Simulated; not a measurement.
# A bilayer of two ZnO sheets of the honeycomb type, the upper one turned by 180 degrees about the normal: two sheets slid over each other, part 3 of 4

Aim: map the energy of a bilayer of two ZnO sheets of the honeycomb type, the upper one turned by 180 degrees about the normal (4 atoms in the cell) over two coordinates, and find its wells, ridges and stiffness.

DFT PBE+D3(BJ), scalar-relativistic, plane waves, PAW.

**12. Grid point (0/6, 3/6) of the map's two axes**

input.yaml

```yaml
crystal:
  lattice:
    - [3.2718507653, 0.0, 0.0]
    - [-1.6359253827, 2.8335058801, 0.0]
    - [0.0, 0.0, 17.5]
  atoms:
    - { symbol: Zn, position: [0.3333333333, 0.6666666667, 0.2571428571] }
    - { symbol: O, position: [0.6666666667, 0.3333333333, 0.2571428571] }
    - { symbol: Zn, position: [0.3333333333, 1.1666666667, 0.4742857143] }
    - { symbol: O, position: [0.0, 1.5, 0.4742857143] }
basis:
  ecutwfc: 420
kpoints:
  mp_grid: { grid: [9, 9, 1] }
hamiltonian:
  xc: pbe
  pseudopotentials: { kind: paw, paw: { folder: soft_1 } }
  dispersion: d3bj
scf:
  occupations: { method: gaussian, width: 0.05 }
output:
  forces: true
  eigenvalues: true
efield:
  axis: 3
  dipole_correction: true
  ramp_width: 0.04
```

Launch:

```bash
> dft run input.yaml --threads 1 --pin off --max-ram 3072MiB --backend cpu --events-out ev --progress --plain --runs-dir out
```

What it wrote, cut to the lines that bear on the results:

```text
[...]
SCF converged after 10 iterations
Free energy (F): -7773.275962 eV
[...]
E sigma→0 (E₀):  -7773.275962 eV
Fermi energy:    -0.908380 eV
Dipole field:    D = -0.000033 V/Å  (p = -0.000030 e·Å, saw-weighted, corrected)
Work function:   Φ+ = 4.5180 eV   Φ− = 4.5174 eV
Levels:          The Fermi level and band energies are counted from a zero that moves with the ramp; work functions are not
[...]
--- Forces (eV/Å), atoms counted from 1 ---
  atom   1  Zn    -0.00670838    -0.00387308     0.09641913
  atom   2  O     -0.02327855    -0.01343988     0.00343859
  atom   3  Zn     0.00671074     0.00387445    -0.09647741
  atom   4  O      0.02327759     0.01343932    -0.00335319
[...]
--- Band table (eV; the first three rows and the last of 25) ---
[... band rows left out ...]
[...]
```

Run time: 7.3 s. Hardware: 1 thread of Intel Xeon Platinum 8488C (Sapphire Rapids), shared host; peak memory 0.43 GiB.

Read from this run: gap on the mesh 1.29 eV; ionisation potential 5.16 eV; electron affinity 3.88 eV.

**13. Changed: symmetry.detect false, ecutwfc left out**

input.yaml, as its differences from that of step 12:

```diff
@@ -10,4 +10,3 @@
     - { symbol: O, position: [0.0, 1.5, 0.4742857143] }
-basis:
-  ecutwfc: 420
+  symmetry: { detect: false }
 kpoints:
```

Launch:

```bash
> dft run input.yaml --threads 1 --pin off --max-ram 3072MiB --backend cpu --events-out ev --progress --plain --runs-dir out
```

What it wrote:

```text
Warning: RAYON_NUM_THREADS=1 ignored (pool sized by the plan → 1); use --threads N
[... 9 set-up lines as earlier in the session ...]
Crystal: 4 atoms, lattice volume = 162.239 Å³
Basis set: ecut = 420 eV, 3227 PW (Γ), exchange–correlation on 48×48×240 points (8 copies of the dense FFT grid, shifted against one another)
Bands: 22, of which v1, the nominal top of the filled ones, is band 18 counted from 1 (17 counted from 0)
Symmetry: 1 space group operations
k-points: 41 of 81 (time reversal used)
[... 8 set-up lines as earlier in the session ...]
SCF iter   1: F=—  HF=-7777.414360 eV  |F-HF|=—  |Δ(HF+E_count)|=         —  Δρ=9.00e-2  dr2=1.50e1  ethr=3.10e-3  p=-0.000 e·Å  D=-3.71e-6 V/Å  ΔV_dip=0.00 eV  dr2_dipole=7.89e-9  V_vac-E_F(+/−)=6.80/6.80 eV  ⟨swp⟩=6.3  Hψ=4965  notcnv=0
efield: sawtooth ramp at fractional position 0.8457 (placed from the atoms, in the widest stretch of the axis that holds none; the zero of the levels goes with the place), width 0.0400; the density the first Hamiltonian is built on has a dipole p = -0.000 e·Å; the dipole correction subtracts the counter field D = -3.71e-6 V/Å, which shifts the + side's vacuum level by +0.00 eV against the − side's; the planar-averaged density in the ramp window peaks in size at 6.5e-6 e/Å³
preconditioner: auto → none  [insulator: Δε(μ)=2.394 eV  Ē_g=11.564 eV  σ=0.050 eV  W_gap=1.00  n_scr=10 (ndim 8)  ℏωp=17.5 eV  f_vac=0.573  D(μ)=0.00/eV (n_scr^D=0)  ε∞_Penn≈3.3]
SCF iter   2: F=—  HF=-7775.293101 eV  |F-HF|=—  |Δ(HF+E_count)|=    2.12e0  Δρ=8.77e-2  dr2=8.58e0  ethr=3.10e-3  p=0.000 e·Å  D=6.26e-5 V/Å  ΔV_dip=-0.00 eV  dr2_dipole=2.76e-8  V_vac-E_F(+/−)=3.69/3.69 eV  ⟨swp⟩=4.1  Hψ=2816  notcnv=0
SCF iter   3: F=—  HF=-7773.332748 eV  |F-HF|=—  |Δ(HF+E_count)|=    1.96e0  Δρ=1.30e-2  dr2=2.26e-1  ethr=3.10e-3  p=0.000 e·Å  D=6.77e-8 V/Å  ΔV_dip=-0.00 eV  dr2_dipole=1.66e-8  V_vac-E_F(+/−)=5.01/5.01 eV  ⟨swp⟩=3.0  Hψ=2267  notcnv=0
SCF iter   4: F=—  HF=-7773.328004 eV  |F-HF|=—  |Δ(HF+E_count)|=   4.74e-3  Δρ=1.08e-2  dr2=1.47e-1  ethr=6.28e-4  p=0.000 e·Å  D=3.33e-4 V/Å  ΔV_dip=-0.01 eV  dr2_dipole=4.36e-7  V_vac-E_F(+/−)=4.24/4.25 eV  ⟨swp⟩=2.8  Hψ=2145  notcnv=0
SCF iter   5: F=—  HF=-7773.284129 eV  |F-HF|=—  |Δ(HF+E_count)|=   4.39e-2  Δρ=3.55e-3  dr2=2.95e-2  ethr=4.08e-4  p=0.000 e·Å  D=4.29e-5 V/Å  ΔV_dip=-0.00 eV  dr2_dipole=2.61e-9  V_vac-E_F(+/−)=4.33/4.33 eV  ⟨swp⟩=2.9  Hψ=1936  notcnv=0
SCF iter   6: F=—  HF=-7773.276026 eV  |F-HF|=—  |Δ(HF+E_count)|=   8.10e-3  Δρ=6.90e-4  dr2=4.00e-4  ethr=8.19e-5  p=0.000 e·Å  D=2.09e-5 V/Å  ΔV_dip=-0.00 eV  dr2_dipole=2.77e-9  V_vac-E_F(+/−)=4.53/4.53 eV  ⟨swp⟩=2.3  Hψ=1510  notcnv=0
SCF iter   7: F=—  HF=-7773.276122 eV  |F-HF|=—  |Δ(HF+E_count)|=   9.64e-5  Δρ=1.93e-4  dr2=2.17e-4  ethr=1.11e-6  p=-0.000 e·Å  D=-3.54e-5 V/Å  ΔV_dip=0.00 eV  dr2_dipole=6.35e-9  V_vac-E_F(+/−)=4.50/4.50 eV  ⟨swp⟩=2.0  Hψ=1574  notcnv=0
SCF iter   8: F=—  HF=-7773.276065 eV  |F-HF|=—  |Δ(HF+E_count)|=   5.71e-5  Δρ=9.62e-5  dr2=2.28e-5  ethr=6.02e-7  p=-0.000 e·Å  D=-4.20e-7 V/Å  ΔV_dip=0.00 eV  dr2_dipole=2.14e-10  V_vac-E_F(+/−)=4.52/4.52 eV  ⟨swp⟩=2.0  Hψ=1464  notcnv=0
SCF iter   9: F=—  HF=-7773.275962 eV  |F-HF|=—  |Δ(HF+E_count)|=   1.03e-4  Δρ=1.82e-5  dr2=7.26e-7  ethr=6.32e-8  p=-0.000 e·Å  D=-1.67e-5 V/Å  ΔV_dip=0.00 eV  dr2_dipole=1.29e-9  V_vac-E_F(+/−)=4.52/4.52 eV  ⟨swp⟩=2.5  Hψ=1506  notcnv=0
SCF iter  10: F=-7773.275962 eV  HF=-7773.275962 eV  |F-HF|=3.93e-8  |Δ(HF+E_count)|=   1.52e-7  Δρ=6.39e-6  dr2=5.47e-8  ethr=2.78e-10  p=0.000 e·Å  D=4.18e-6 V/Å  ΔV_dip=-0.00 eV  dr2_dipole=2.71e-10  V_vac-E_F(+/−)=4.52/4.52 eV  ⟨swp⟩=6.9  Hψ=5065  notcnv=0
SCF 1 converged in 10 iterations: F = -7773.275962 eV  dr2 = 5.47e-8
SCF converged after 10 iterations
Free energy (F): -7773.275962 eV
Harris-Foulkes:  -7773.275962 eV  (|F-HF|=3.93e-8)
Internal energy: -7773.275962 eV  (E = F + TS)
E sigma→0 (E₀):  -7773.275962 eV
Fermi energy:    -0.908405 eV
Dipole field:    D = -0.000020 V/Å  (p = -0.000018 e·Å, saw-weighted, corrected)
Work function:   Φ+ = 4.5179 eV   Φ− = 4.5175 eV
Levels:          The Fermi level and band energies are counted from a zero that moves with the ramp; work functions are not
--- Per-component energies (eV) ---
  E_band       = -252.869119
  E_kinetic    = 627.351700
  E_local      = -19488.558611  (includes V_loc(G=0)·N_el)
  E_nonlocal   = 1752.300337
  E_hartree    = 9033.731095
  E_xc         = -296.976694
  E_vxc        = -280.503557  (∫ρ·V_xc dr)
  E_paw        = -4123.787465  (= ΣΔE_a)
  E_vpaw       = -930.920670  (= ΣTr[D̂ρ^β])
  E_aug_tail   = 0.001021  (compensation charges beyond the density's cutoff)
  E_efield     = 0.000000  (sawtooth field / dipole correction)
  E_vefield    = 0.000000  (∫n·V_field dr)
  E_ewald      = 4723.108139
  E_disp       = -0.445484  (pairwise vdW)
  E_smearing   = -0.000000  (= −TS)
  E_closure    = -0.000000  (closes the sum)
  Σ components = -7773.275962   (vs F -7773.275962, Δ=0.00e0)
--- Forces (eV/Å), atoms counted from 1 ---
  atom   1  Zn    -0.00670867    -0.00387324     0.09643479
  atom   2  O     -0.02327837    -0.01343970     0.00340925
  atom   3  Zn     0.00671044     0.00387428    -0.09646870
  atom   4  O      0.02327767     0.01343932    -0.00336235
  max |Σ_I F_I| component: 1.30e-5 eV/Å
--- Band table (eV; the first three rows and the last of 41) ---
  k-point 0: bands = ["-19.1149", "-19.0894", "-7.7463", "-7.7451", "-7.7438", "-7.7424", "-6.4234", "-6.3418", "-6.3385", "-6.3359", "-6.3342", "-6.3322", "-4.4265", "-3.8663", "-1.5554", "-1.5541", "-1.5534", "-1.5531", "-0.2657", "0.6815", "2.9567", "3.6039"]
  k-point 1: bands = ["-19.0573", "-19.0329", "-7.7706", "-7.7657", "-7.6617", "-7.6616", "-6.4496", "-6.4274", "-6.3905", "-6.3408", "-6.3408", "-6.3170", "-4.1998", "-3.6850", "-2.2350", "-2.1466", "-1.7643", "-1.7641", "0.4105", "1.2545", "3.0993", "3.8581"]
  k-point 2: bands = ["-18.9084", "-18.8870", "-7.7931", "-7.7824", "-7.4305", "-7.4304", "-6.6354", "-6.6015", "-6.3556", "-6.3531", "-6.3485", "-6.2791", "-3.6824", "-3.3503", "-3.3112", "-3.1574", "-2.2984", "-2.2981", "1.5185", "2.3010", "3.4475", "4.5764"]
  k-point 40: bands = ["-18.6432", "-18.6312", "-7.5996", "-7.5961", "-6.8993", "-6.8954", "-6.8515", "-6.7994", "-6.3984", "-6.3869", "-6.2406", "-6.1847", "-4.9326", "-4.8330", "-3.5405", "-3.5074", "-2.7313", "-2.5535", "3.4805", "4.0948", "4.2761", "6.0337"]
```

Run time: 11 s. Hardware: 1 thread of Intel Xeon Platinum 8488C (Sapphire Rapids), shared host; peak memory 0.47 GiB.

| run | ending | energy change | gap (eV) | force (eV/Å) | cycles | time |
| --- | --- | --- | --- | --- | --- | --- |
| step 12 | converged | 0 | 1.29 | 0.10 | 10 | 7.3 s |
| variant | converged | 0.0 meV/atom | 1.29 | 0.10 | 10 | 11 s |

Energy and cycle count are those of the reference, so the change (use of symmetry) left the result and the number of cycles as they were. Cost: 11 s against 7.3 s.

**14. Grid point (1/6, 2/6) of the map's two axes**

input.yaml, as its differences from that of step 12:

```diff
@@ -8,4 +8,4 @@
     - { symbol: O, position: [0.6666666667, 0.3333333333, 0.2571428571] }
-    - { symbol: Zn, position: [0.3333333333, 1.1666666667, 0.4742857143] }
-    - { symbol: O, position: [0.0, 1.5, 0.4742857143] }
+    - { symbol: Zn, position: [0.5, 1.0, 0.4742857143] }
+    - { symbol: O, position: [0.1666666667, 1.3333333333, 0.4742857143] }
 basis:
```

Launch:

```bash
> dft run input.yaml --threads 1 --pin off --max-ram 3072MiB --backend cpu --events-out ev --progress --plain --runs-dir out
```

What it wrote:

```text
[... 35 lines left out ...]
SCF 1 converged in 10 iterations: F = -7773.278509 eV  dr2 = 4.77e-8
SCF converged after 10 iterations
Free energy (F): -7773.278509 eV
Harris-Foulkes:  -7773.278509 eV  (|F-HF|=3.19e-8)
Internal energy: -7773.278509 eV  (E = F + TS)
E sigma→0 (E₀):  -7773.278509 eV
Fermi energy:    -0.905897 eV
Dipole field:    D = -0.000018 V/Å  (p = -0.000016 e·Å, saw-weighted, corrected)
Work function:   Φ+ = 4.5126 eV   Φ− = 4.5123 eV
Levels:          The Fermi level and band energies are counted from a zero that moves with the ramp; work functions are not
--- Per-component energies (eV) ---
  E_band       = -252.922095
  E_kinetic    = 627.340253
  E_local      = -19489.114403  (includes V_loc(G=0)·N_el)
  E_nonlocal   = 1752.284584
  E_hartree    = 9033.985928
  E_xc         = -296.974802
  E_vxc        = -280.500949  (∫ρ·V_xc dr)
  E_paw        = -4123.776289  (= ΣΔE_a)
  E_vpaw       = -930.902635  (= ΣTr[D̂ρ^β])
  E_aug_tail   = 0.001029  (compensation charges beyond the density's cutoff)
  E_efield     = 0.000000  (sawtooth field / dipole correction)
  E_vefield    = 0.000000  (∫n·V_field dr)
  E_ewald      = 4723.420347
  E_disp       = -0.445155  (pairwise vdW)
  E_smearing   = -0.000000  (= −TS)
  E_closure    = 0.000000  (closes the sum)
  Σ components = -7773.278509   (vs F -7773.278509, Δ=0.00e0)
--- Forces (eV/Å), atoms counted from 1 ---
  atom   1  Zn     0.00000000    -0.01682829     0.09826301
  atom   2  O      0.00000000    -0.01121916     0.00923139
  atom   3  Zn    -0.00000000     0.01682969    -0.09829397
  atom   4  O     -0.00000000     0.01121868    -0.00919242
  max |Σ_I F_I| component: 8.00e-6 eV/Å
--- Band table (eV; the first three rows and the last of 25) ---
  k-point 0: bands = ["-19.1156", "-19.0911", "-7.7468", "-7.7465", "-7.7450", "-7.7422", "-6.4321", "-6.3401", "-6.3395", "-6.3383", "-6.3356", "-6.3330", "-4.4257", "-3.8729", "-1.5583", "-1.5574", "-1.5545", "-1.5498", "-0.2622", "0.6829", "2.9560", "3.6004"]
  k-point 1: bands = ["-19.0580", "-19.0346", "-7.7716", "-7.7674", "-7.6641", "-7.6594", "-6.4537", "-6.4280", "-6.3961", "-6.3455", "-6.3398", "-6.3153", "-4.1984", "-3.6924", "-2.2436", "-2.1423", "-1.7701", "-1.7587", "0.4168", "1.2545", "3.0965", "3.8549"]
  k-point 2: bands = ["-18.9091", "-18.8887", "-7.7937", "-7.7843", "-7.4330", "-7.4283", "-6.6402", "-6.5983", "-6.3602", "-6.3588", "-6.3508", "-6.2768", "-3.6805", "-3.3466", "-3.3278", "-3.1581", "-2.3068", "-2.2900", "1.5299", "2.3012", "3.4275", "4.5741"]
  k-point 24: bands = ["-18.6546", "-18.6464", "-7.6049", "-7.6038", "-6.8999", "-6.8963", "-6.8187", "-6.7901", "-6.4134", "-6.4098", "-6.2516", "-6.1933", "-4.6455", "-4.5792", "-3.8305", "-3.7865", "-2.7767", "-2.5844", "3.4515", "4.0855", "4.2603", "6.1339"]
```

Run time: 7.3 s. Hardware: 1 thread of Intel Xeon Platinum 8488C (Sapphire Rapids), shared host; peak memory 0.43 GiB.

Read from this run: gap on the mesh 1.29 eV; ionisation potential 5.16 eV; electron affinity 3.87 eV.

**15. The run at (2/6, 1/6) of the map's two axes**

input.yaml, as its differences from that of step 14:

```diff
@@ -8,4 +8,4 @@
     - { symbol: O, position: [0.6666666667, 0.3333333333, 0.2571428571] }
-    - { symbol: Zn, position: [0.5, 1.0, 0.4742857143] }
-    - { symbol: O, position: [0.1666666667, 1.3333333333, 0.4742857143] }
+    - { symbol: Zn, position: [0.6666666667, 0.8333333333, 0.4742857143] }
+    - { symbol: O, position: [0.3333333333, 1.1666666667, 0.4742857143] }
 basis:
```

Launch:

```bash
> dft run input.yaml --threads 1 --pin off --max-ram 3072MiB --backend cpu --events-out ev --progress --plain --runs-dir out
```

What it wrote, cut to the lines that bear on the results:

```text
[...]
SCF converged after 11 iterations
Free energy (F): -7773.265027 eV
[...]
E sigma→0 (E₀):  -7773.265027 eV
Fermi energy:    -0.915060 eV
Dipole field:    D = -0.000002 V/Å  (p = -0.000002 e·Å, saw-weighted, corrected)
Work function:   Φ+ = 4.5235 eV   Φ− = 4.5234 eV
Levels:          The Fermi level and band energies are counted from a zero that moves with the ramp; work functions are not
[...]
--- Forces (eV/Å), atoms counted from 1 ---
  atom   1  Zn    -0.00788473    -0.00455225     0.08357256
  atom   2  O      0.01359222     0.00784747    -0.00671498
  atom   3  Zn     0.00788479     0.00455228    -0.08356966
  atom   4  O     -0.01359220    -0.00784746     0.00671218
[...]
--- Band table (eV; the first three rows and the last of 25) ---
[... band rows left out ...]
[...]
```

It took 7.4 s on 1 thread of Intel Xeon Platinum 8488C (Sapphire Rapids), shared host; peak memory 0.44 GiB.

Read from this run: gap on the mesh 1.27 eV; ionisation potential 5.16 eV; electron affinity 3.89 eV.

(Part 3 of 4 ends here.)
